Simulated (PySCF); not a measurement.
# MoCl₃O radical: EPR parameters

Aim: compute the EPR parameters of MoCl₃O radical (`[O]=[Mo]([Cl])([Cl])[Cl]`).

Computed with PySCF 2.14.0 and routines of our own; the level stands in each step. Atoms count from 0.

## Step 1: The starting structure

5 atoms, charge 0, multiplicity 2; geometry from: GFN2-xTB.

## Step 2: Optimising the geometry at PBE0-D3(BJ)/def2-SVP

Job settings and geometry (Å):

```
{"job": {"xc": "PBE0", "basis": "def2-SVP", "d3": "d3bj", "grid": 1, "maxiter": 30, "shake": 0.03, "kind": "geom"}, "charge": 0, "multiplicity": 2}
Mo     0.278360    -0.079550     0.272290
O     -0.094860    -0.033850     1.859630
Cl     2.021560     0.000060    -0.776090
Cl    -1.010360     1.586740    -0.681710
Cl    -1.119850    -1.583890    -0.736240
```

Run with:

```bash
> OMP_NUM_THREADS=1 python heavy_run.py task.json out
```

This one command runs all jobs of the session in turn.

The program printed:

```text
step   0  E = -1523.14260662  max force = 0.145375
step   1  E = -1523.17361803  max force = 0.026151
step   2  E = -1523.17613227  max force = 0.006921
step   3  E = -1523.17657008  max force = 0.005217
step   4  E = -1523.17671527  max force = 0.003250
step   5  E = -1523.17670145  max force = 0.003116
step   6  E = -1523.17681053  max force = 0.001921
step   7  E = -1523.17684776  max force = 0.000717
step   8  E = -1523.17685236  max force = 0.000591
step   9  E = -1523.17685606  max force = 0.000298
optimisation converged
```

Wall time 2 min (1 thread of Arm Neoverse V1, shared host); peak memory 0.44 GiB.

Step by step:

| step | energy from step 0 (eV) | largest force component (eV/Å) |
| --- | --- | --- |
| 0 | 0.0000 | 7.4755 |
| 1 | -0.8439 | 1.3447 |
| 2 | -0.9123 | 0.3559 |
| 3 | -0.9242 | 0.2683 |
| 4 | -0.9281 | 0.1671 |
| 5 | -0.9278 | 0.1602 |
| 6 | -0.9307 | 0.0988 |
| 7 | -0.9317 | 0.0369 |
| 8 | -0.9319 | 0.0304 |
| 9 | -0.9320 | 0.0153 |

Close pairs (by a distance rule), those that changed most:

| bond | before (Å) | after (Å) | change (Å) |
| --- | --- | --- | --- |
| Mo0–Cl2 | 2.036 | 2.261 | +0.225 |
| Mo0–Cl3 | 2.312 | 2.254 | -0.058 |
| Mo0–Cl4 | 2.288 | 2.262 | -0.026 |
| Mo0–O1 | 1.631 | 1.642 | +0.011 |

The next job starts from the end point, and lists it.

| at the end point | value |
| --- | --- |
| point group (found at 0.08 Å tolerance) | Cs |
| rotational constants (GHz, main isotopes) | 1.653, 1.431, 1.102 |
| dipole moment (D) | 0.90 |
| ⟨S²⟩ | 0.755 |

## Step 3: EPR parameters: PBE0/pcH-1 Mo:dyall-v2z Cl:us-pcH-1, spin–orbit

Job settings and geometry (Å):

```
{"job": {"kind": "hepr", "xc": "PBE0", "basis": {"default": "pcH-1", "Mo": "dyall-v2z", "Cl": "us-pcH-1"}, "rel": "so"}, "charge": 0, "multiplicity": 2}
Mo     0.066537    -0.116111     0.181261
O     -0.143672     0.141838     1.789056
Cl     2.199914    -0.030965    -0.561546
Cl    -0.882626     1.692175    -0.773515
Cl    -1.165303    -1.797427    -0.697377
```

Method: PBE0/pcH-1 Mo:dyall-v2z Cl:us-pcH-1 EPR parameters from three collinear SCF solutions, X2C with spin-orbit coupling, screened-nuclear two-electron part, Gaussian nuclei, gas phase.

The program printed:

```text
spin-free SCF
start: lowest of 5 solutions in x2c-SVPall, at 0.0000 0.0000 0.0000 0.0000 0.0000 Eh above it
final grid: 60856 points
cycle   1  E = -5507.9997987310  dE = -7.393e-01  |g| = 1.074e+00  |ddm| = 6.483e-01
cycle   2  E = -5507.9930340649  dE =  6.765e-03  |g| = 1.843e-01  |ddm| = 1.203e-01
cycle   3  E = -5507.8966533722  dE =  9.638e-02  |g| = 5.728e-01  |ddm| = 3.469e-01
cycle   4  E = -5507.9996754362  dE = -1.030e-01  |g| = 7.257e-02  |ddm| = 2.793e-01
cycle   5  E = -5508.0011079772  dE = -1.433e-03  |g| = 2.779e-02  |ddm| = 4.385e-02
cycle   6  E = -5508.0014549606  dE = -3.470e-04  |g| = 4.909e-03  |ddm| = 2.289e-02
cycle   7  E = -5508.0014647147  dE = -9.754e-06  |g| = 9.077e-04  |ddm| = 3.203e-03
cycle   8  E = -5508.0014650177  dE = -3.030e-07  |g| = 1.905e-04  |ddm| = 6.189e-04
cycle   9  E = -5508.0014650400  dE = -2.229e-08  |g| = 7.150e-05  |ddm| = 2.022e-04
cycle  10  E = -5508.0014650481  dE = -8.152e-09  |g| = 3.277e-05  |ddm| = 1.648e-04
converged SCF energy = -5508.0014650481
two-component SCF, magnetisation along principal axis 1
cycle   1  E = -5507.7833018063  dE = -5.508e+03  |FDS-SDF| = 4.836e+01
cycle   2  E = -5508.2646016049  dE = -4.813e-01  |FDS-SDF| = 1.794e-01
cycle   3  E = -5508.2648808163  dE = -2.792e-04  |FDS-SDF| = 7.209e-03
cycle   4  E = -5508.2649152575  dE = -3.444e-05  |FDS-SDF| = 6.186e-03
cycle   5  E = -5508.2649263772  dE = -1.112e-05  |FDS-SDF| = 4.770e-03
cycle   6  E = -5508.2649409091  dE = -1.453e-05  |FDS-SDF| = 2.531e-03
cycle   7  E = -5508.2649558141  dE = -1.491e-05  |FDS-SDF| = 1.664e-03
cycle   8  E = -5508.2649633709  dE = -7.557e-06  |FDS-SDF| = 1.222e-03
cycle   9  E = -5508.2649711772  dE = -7.806e-06  |FDS-SDF| = 7.094e-04
cycle  10  E = -5508.2649757779  dE = -4.601e-06  |FDS-SDF| = 3.753e-04
cycle  11  E = -5508.2649765476  dE = -7.697e-07  |FDS-SDF| = 2.581e-04
cycle  12  E = -5508.2649769615  dE = -4.139e-07  |FDS-SDF| = 1.280e-04
cycle  13  E = -5508.2649770256  dE = -6.413e-08  |FDS-SDF| = 6.008e-05
cycle  14  E = -5508.2649770332  dE = -7.558e-09  |FDS-SDF| = 2.285e-05
converged, E = -5508.2649770332
two-component SCF, magnetisation along principal axis 2
cycle   1  E = -5507.7833018063  dE = -5.508e+03  |FDS-SDF| = 4.836e+01
cycle   2  E = -5508.2646015658  dE = -4.813e-01  |FDS-SDF| = 1.794e-01
cycle   3  E = -5508.2648809406  dE = -2.794e-04  |FDS-SDF| = 7.211e-03
cycle   4  E = -5508.2649155725  dE = -3.463e-05  |FDS-SDF| = 6.185e-03
cycle   5  E = -5508.2649267713  dE = -1.120e-05  |FDS-SDF| = 4.773e-03
cycle   6  E = -5508.2649414094  dE = -1.464e-05  |FDS-SDF| = 2.537e-03
cycle   7  E = -5508.2649564872  dE = -1.508e-05  |FDS-SDF| = 1.671e-03
cycle   8  E = -5508.2649641489  dE = -7.662e-06  |FDS-SDF| = 1.227e-03
cycle   9  E = -5508.2649720575  dE = -7.909e-06  |FDS-SDF| = 7.120e-04
cycle  10  E = -5508.2649766959  dE = -4.638e-06  |FDS-SDF| = 3.772e-04
cycle  11  E = -5508.2649774742  dE = -7.783e-07  |FDS-SDF| = 2.605e-04
cycle  12  E = -5508.2649779001  dE = -4.259e-07  |FDS-SDF| = 1.316e-04
cycle  13  E = -5508.2649779707  dE = -7.058e-08  |FDS-SDF| = 6.465e-05
cycle  14  E = -5508.2649779807  dE = -1.006e-08  |FDS-SDF| = 2.955e-05
converged, E = -5508.2649779807
two-component SCF, magnetisation along principal axis 3
cycle   1  E = -5507.7833018064  dE = -5.508e+03  |FDS-SDF| = 4.836e+01
cycle   2  E = -5508.2646007332  dE = -4.813e-01  |FDS-SDF| = 1.794e-01
cycle   3  E = -5508.2648800833  dE = -2.794e-04  |FDS-SDF| = 7.213e-03
cycle   4  E = -5508.2649155065  dE = -3.542e-05  |FDS-SDF| = 6.203e-03
cycle   5  E = -5508.2649273754  dE = -1.187e-05  |FDS-SDF| = 4.791e-03
cycle   6  E = -5508.2649430981  dE = -1.572e-05  |FDS-SDF| = 2.592e-03
cycle   7  E = -5508.2649605002  dE = -1.740e-05  |FDS-SDF| = 1.786e-03
cycle   8  E = -5508.2649704654  dE = -9.965e-06  |FDS-SDF| = 1.387e-03
cycle   9  E = -5508.2649826846  dE = -1.222e-05  |FDS-SDF| = 9.073e-04
cycle  10  E = -5508.2649924460  dE = -9.761e-06  |FDS-SDF| = 5.247e-04
cycle  11  E = -5508.2649945292  dE = -2.083e-06  |FDS-SDF| = 3.659e-04
cycle  12  E = -5508.2649956470  dE = -1.118e-06  |FDS-SDF| = 1.742e-04
cycle  13  E = -5508.2649957891  dE = -1.421e-07  |FDS-SDF| = 8.287e-05
cycle  14  E = -5508.2649958049  dE = -1.579e-08  |FDS-SDF| = 3.484e-05
converged, E = -5508.2649958049

g tensor 1.86642 1.94113 1.96523   isotropic 1.92426

Hyperfine (MHz)
atom isotope      a_iso        A1        A2        A3
  0   95Mo      136.35      80.80      97.09     231.15
  1    17O        2.72      -3.25      -0.06      11.47
  2   35Cl        7.15     -10.75       2.40      29.78
  3   35Cl        6.40     -23.32      -0.03      42.54
  4   35Cl        7.30     -11.86       2.25      31.50

Field gradients (au) and densities at the nuclei (bohr^-3)
atom        Vxx        Vyy        Vzz        centre      nuclear mean
  0 Mo     0.2425     1.0353    -1.2778      89399.970      87980.065
  1 O     -0.1144    -0.1880     0.3024        313.106        313.095
  2 Cl    -0.2115    -0.9452     1.1567       3552.156       3548.079
  3 Cl    -0.7732    -1.0365     1.8097       3552.162       3548.084
  4 Cl    -0.2624    -0.9533     1.2157       3552.156       3548.078
without picture change
  0 Mo                          -1.3425                    173379.040
```

Run time: 7.1 min. Hardware: 1 thread of Arm Neoverse V1, shared host; peak memory 1.2 GiB.

From this job:

| quantity | value |
| --- | --- |
| g(iso) | 1.9243 |

Mulliken spin populations:

| atom | value (e) |
| --- | --- |
| Mo0 | 0.87 |
| O1 | -0.06 |
| Cl2 | 0.05 |
| Cl3 | 0.09 |
| Cl4 | 0.05 |

## Step 4: EPR parameters: PBE0/pcH-1 Mo:dyall-v2z Cl:us-pcH-1, spin-free

Job settings and geometry (Å):

```
{"job": {"kind": "hepr", "xc": "PBE0", "basis": {"default": "pcH-1", "Mo": "dyall-v2z", "Cl": "us-pcH-1"}, "rel": "sf"}, "charge": 0, "multiplicity": 2}
Mo     0.066537    -0.116111     0.181261
O     -0.143672     0.141838     1.789056
Cl     2.199914    -0.030965    -0.561546
Cl    -0.882626     1.692175    -0.773515
Cl    -1.165303    -1.797427    -0.697377
```

Level: PBE0/pcH-1 Mo:dyall-v2z Cl:us-pcH-1 EPR parameters from three collinear SCF solutions, X2C without spin-orbit coupling, Gaussian nuclei, gas phase.

The program printed:

```text
spin-free SCF
start: lowest of 5 solutions in x2c-SVPall, at 0.0000 0.0000 0.0000 0.0000 0.0000 Eh above it
final grid: 60856 points
cycle   1  E = -5507.9997987310  dE = -7.393e-01  |g| = 1.074e+00  |ddm| = 6.483e-01
cycle   2  E = -5507.9930340649  dE =  6.765e-03  |g| = 1.843e-01  |ddm| = 1.203e-01
cycle   3  E = -5507.8966533722  dE =  9.638e-02  |g| = 5.728e-01  |ddm| = 3.469e-01
cycle   4  E = -5507.9996754362  dE = -1.030e-01  |g| = 7.257e-02  |ddm| = 2.793e-01
cycle   5  E = -5508.0011079772  dE = -1.433e-03  |g| = 2.779e-02  |ddm| = 4.385e-02
cycle   6  E = -5508.0014549606  dE = -3.470e-04  |g| = 4.909e-03  |ddm| = 2.289e-02
cycle   7  E = -5508.0014647147  dE = -9.754e-06  |g| = 9.077e-04  |ddm| = 3.203e-03
cycle   8  E = -5508.0014650177  dE = -3.030e-07  |g| = 1.905e-04  |ddm| = 6.189e-04
cycle   9  E = -5508.0014650400  dE = -2.229e-08  |g| = 7.150e-05  |ddm| = 2.022e-04
cycle  10  E = -5508.0014650481  dE = -8.152e-09  |g| = 3.277e-05  |ddm| = 1.648e-04
converged SCF energy = -5508.0014650481
two-component SCF, magnetisation along principal axis 1
cycle   1  E = -5508.0014650477  dE = -5.508e+03  |FDS-SDF| = 4.634e-05
cycle   2  E = -5508.0014650496  dE = -1.934e-09  |FDS-SDF| = 6.575e-05
converged, E = -5508.0014650496
two-component SCF, magnetisation along principal axis 2
cycle   1  E = -5508.0014650478  dE = -5.508e+03  |FDS-SDF| = 4.634e-05
cycle   2  E = -5508.0014650496  dE = -1.860e-09  |FDS-SDF| = 6.575e-05
converged, E = -5508.0014650496
two-component SCF, magnetisation along principal axis 3
cycle   1  E = -5508.0014650479  dE = -5.508e+03  |FDS-SDF| = 4.634e-05
cycle   2  E = -5508.0014650497  dE = -1.867e-09  |FDS-SDF| = 6.575e-05
converged, E = -5508.0014650497

g tensor 2.00234 2.00235 2.00261   isotropic 2.00243

Hyperfine (MHz)
atom isotope      a_iso        A1        A2        A3
  0   95Mo      113.27      75.65      84.89     179.26
  1    17O        3.68      -4.59       2.75      12.88
  2   35Cl        4.87     -11.01      -5.43      31.05
  3   35Cl        3.17     -21.99     -14.71      46.20
  4   35Cl        5.02     -11.83      -6.15      33.03

Field gradients (au) and densities at the nuclei (bohr^-3)
atom        Vxx        Vyy        Vzz        centre      nuclear mean
  0 Mo     0.2367     1.0447    -1.2814      89380.372      87960.445
  1 O     -0.1152    -0.1889     0.3041        313.106        313.095
  2 Cl    -0.2095    -0.9474     1.1569       3552.170       3548.092
  3 Cl    -0.7723    -1.0422     1.8145       3552.175       3548.098
  4 Cl    -0.2614    -0.9556     1.2169       3552.169       3548.092
without picture change
  0 Mo                          -1.3467                    173381.877
```

Run time: 2.5 min. Hardware: 1 thread of Arm Neoverse V1, shared host; peak memory 1.1 GiB.

Key values:

| quantity | value |
| --- | --- |
| g(iso) | 2.0024 |

## Step 5: Outcome

| quantity | value |
| --- | --- |
| point group | Cs |
| rotational constants (main isotopes) | 1.65, 1.43, 1.10 GHz |
| g(iso) (step 3, PBE0/pcH-1 Mo:dyall-v2z Cl:us-pcH-1, spin–orbit) | 1.9243 |
| a(iso) (step 3, PBE0/pcH-1 Mo:dyall-v2z Cl:us-pcH-1, spin–orbit) | 95Mo Mo0 136.3, 35Cl Cl4 7.3, 35Cl Cl2 7.2 MHz |
| g(iso) (step 4, PBE0/pcH-1 Mo:dyall-v2z Cl:us-pcH-1, spin-free) | 2.0024 |
| a(iso) (step 4, PBE0/pcH-1 Mo:dyall-v2z Cl:us-pcH-1, spin-free) | 95Mo Mo0 113.3, 35Cl Cl4 5.0, 35Cl Cl2 4.9 MHz |

**Reading.** The start was shaken at random, so part of the energy gained undoes that. Over 9 steps the energy fell by 0.932 eV; of the close pairs, Mo0–Cl2 changed most, 2.036 to 2.261 Å. Without spin-orbit coupling g stays near the free electron's, so those rows hold no g shift.
